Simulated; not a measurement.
# C2H3B2Cl: rigid torsion scan, by script

The task is a rigid torsion scan, for C2H3B2Cl.

All numbers are computed with the Python package of the program. Level of theory: Hartree-Fock/6-31G*.

**1. Starting point**

Bond lengths: Cl1–C2 1.775 Å, C2–C3 1.345 Å, C3–B4 1.562 Å, C3–B5 1.575 Å, B4–B5 1.633 Å, C2–H6 1.103 Å, B4–H7 1.166 Å, B5–H8 1.147 Å. Angles: Cl1–C2–C3 120.0°, Cl1–C2–H6 120.1°, C3–C2–H6 119.9°, C2–C3–B4 147.3°, C2–C3–B5 149.6°, B4–C3–B5 62.7°, C3–B4–B5 59.0°, C3–B4–H7 152.6°, B5–B4–H7 147.5°, C3–B5–B4 58.2°, C3–B5–H8 149.1°, B4–B5–H8 152.5°.

The script holds or builds the structure itself.

**2. Script**

torsion_c2h3b2cl.py reads:

```python
# -*- coding: utf-8 -*-
import dft as az
from ase import Atoms


def main():
    atoms = Atoms(["Cl", "C", "C", "B", "B", "H", "H", "H"], positions=[
        [0.2642, 0.2998, 2.7467],
        [0.418, 0.8991, 1.0833],
        [0.0215, 0.1312, 0.0523],
        [-0.007, -0.0779, -1.4957],
        [-0.5575, -1.2333, -0.4809],
        [0.8501, 1.8958, 0.8931],
        [0.0903, 0.3018, -2.594],
        [-0.9874, -2.2736, -0.2608],
    ])

    first = az.Crystal.molecule_from_ase(atoms).calculation()
    first = first.basis(gaussian="6-31G*").functional("HF")
    first = first.relax(force_tolerance=0.02, max_steps=80)
    atoms.positions = first.run(threads=1, backend="cpu").report["positions_ang"]

    start = atoms.get_dihedral(3, 2, 1, 0)
    energies = {}
    for turn in range(0, 360, 40):
        turned = atoms.copy()
        turned.set_dihedral(3, 2, 1, 0, start + turn, indices=[0, 1, 5])
        base = az.Crystal.molecule_from_ase(turned).calculation().basis(gaussian="6-31G*").functional("HF")
        energies[round((start + turn) % 360)] = base.run(threads=1, backend="cpu").report["free_energy_ev"]
    floor = min(energies.values())
    print("dihedral B3-C2-C1-Cl0 (deg)   E - E(min) (kcal/mol)")
    for angle, e in sorted(energies.items()):
        print(f"{angle:8d} {23.060548 * (e - floor):14.3f}  " + "#" * int(30 * (e - floor) / max(max(energies.values()) - floor, 1e-9)))


if __name__ == "__main__":
    main()
```

**3. The calls as engine input**

The package turns the script's settings into the engine's input (first run):

```yaml
crystal:
  periodic: [false, false, false]
  atoms:
    - { symbol: Cl, position_ang: [0.2642, 0.2998, 2.7467] }
    - { symbol: C, position_ang: [0.418, 0.8991, 1.0833] }
    - { symbol: C, position_ang: [0.0215, 0.1312, 0.0523] }
    - { symbol: B, position_ang: [-0.007, -0.0779, -1.4957] }
    - { symbol: B, position_ang: [-0.5575, -1.2333, -0.4809] }
    - { symbol: H, position_ang: [0.8501, 1.8958, 0.8931] }
    - { symbol: H, position_ang: [0.0903, 0.3018, -2.594] }
    - { symbol: H, position_ang: [-0.9874, -2.2736, -0.2608] }
basis:
  gaussian:
    orbitals: "6-31G*"
hamiltonian:
  xc: hf
relax:
  f_tol: 0.02
  max_steps: 80
```

**4. Launch**

Launch:

```console
$ python torsion_c2h3b2cl.py
```

What it wrote:

```text
dihedral B3-C2-C1-Cl0 (deg)   E - E(min) (kcal/mol)
      19          1.463  ####
      59          7.462  ######################
      99          9.773  ##############################
     139          3.801  ###########
     179          0.000
     219          3.799  ###########
     259          9.745  #############################
     299          7.461  ######################
     339          1.439  ####
```

Wall time 28 s (1 thread of Arm Neoverse V1, shared host); peak memory 0.23 GiB.

**5. Path of the relaxation of run 0**

Relaxation path:

```
step  energy from step 1 (eV)  largest force component (eV/Å)
   1                   0.0000                          1.1797
   2                  -0.3167                          0.7476
   3                  -0.2935                          1.3698
   4                  -0.3612                          0.3867
   5                  -0.3696                          0.2186
   6                  -0.3705                          0.1069
   7                  -0.3711                          0.0333
   8                  -0.3719                          0.0202
   9                  -0.3720                          0.0059
```

Step 1 is the start. Step 3 was tried and not accepted.

Before: Bond lengths: Cl1–C2 1.775 Å, C2–C3 1.345 Å, C3–B4 1.562 Å, C3–B5 1.575 Å, B4–B5 1.633 Å, C2–H6 1.103 Å, B4–H7 1.166 Å, B5–H8 1.147 Å. Angles: Cl1–C2–C3 120.0°, Cl1–C2–H6 120.1°, C3–C2–H6 119.9°, C2–C3–B4 147.3°, C2–C3–B5 149.6°, B4–C3–B5 62.7°, C3–B4–B5 59.0°, C3–B4–H7 152.6°, B5–B4–H7 147.5°, C3–B5–B4 58.2°, C3–B5–H8 149.1°, B4–B5–H8 152.5°.

After: Bond lengths: Cl1–C2 1.721 Å, C2–C3 1.329 Å, C3–B4 1.523 Å, C3–B5 1.521 Å, B4–B5 1.662 Å, C2–H6 1.075 Å, B4–H7 1.181 Å, B5–H8 1.180 Å. Angles: Cl1–C2–C3 124.6°, Cl1–C2–H6 111.3°, C3–C2–H6 124.1°, C2–C3–B4 144.0°, C2–C3–B5 149.8°, B4–C3–B5 66.2°, C3–B4–B5 56.9°, C3–B4–H7 142.4°, B5–B4–H7 160.8°, C3–B5–B4 57.0°, C3–B5–H8 142.5°, B4–B5–H8 160.5°.

Run 0 is this relaxation; the runs after it count from 1.

**6. Run by run**

The 9 runs, in the order started:

```csv
run,turn (°),energy from run 1 (eV),SCF cycles,CPU time (s)
1,0,0.0000,13,0.87
2,40,0.1647,18,0.92
3,80,0.4226,12,0.89
4,120,0.3235,17,0.93
5,160,0.0624,19,0.95
6,200,0.0635,19,0.96
7,240,0.3236,17,0.92
8,280,0.4238,13,0.88
9,320,0.1648,18,0.91
```

**7. What came out**

```
              quantity     value
         runs compared         9
       range of energy  0.424 eV
lowest point, turn (°)         0
```

**Reading.** The lowest point lies at a turn of 0°, the highest 0.424 eV (40.9 kJ/mol) above it at 280°. The grid can miss the true lowest and highest points, and the rest of the molecule is held rigid. Run 0: After 7 moves the largest shift is 0.256 Å, of atom 7 (H). The scan is rigid and the energies are electronic, in a modest basis. With rigid groups the curve can differ much from the relaxed path, the start wasn't checked as a minimum of this torsion, and equivalent turns needn't return to the same energy.
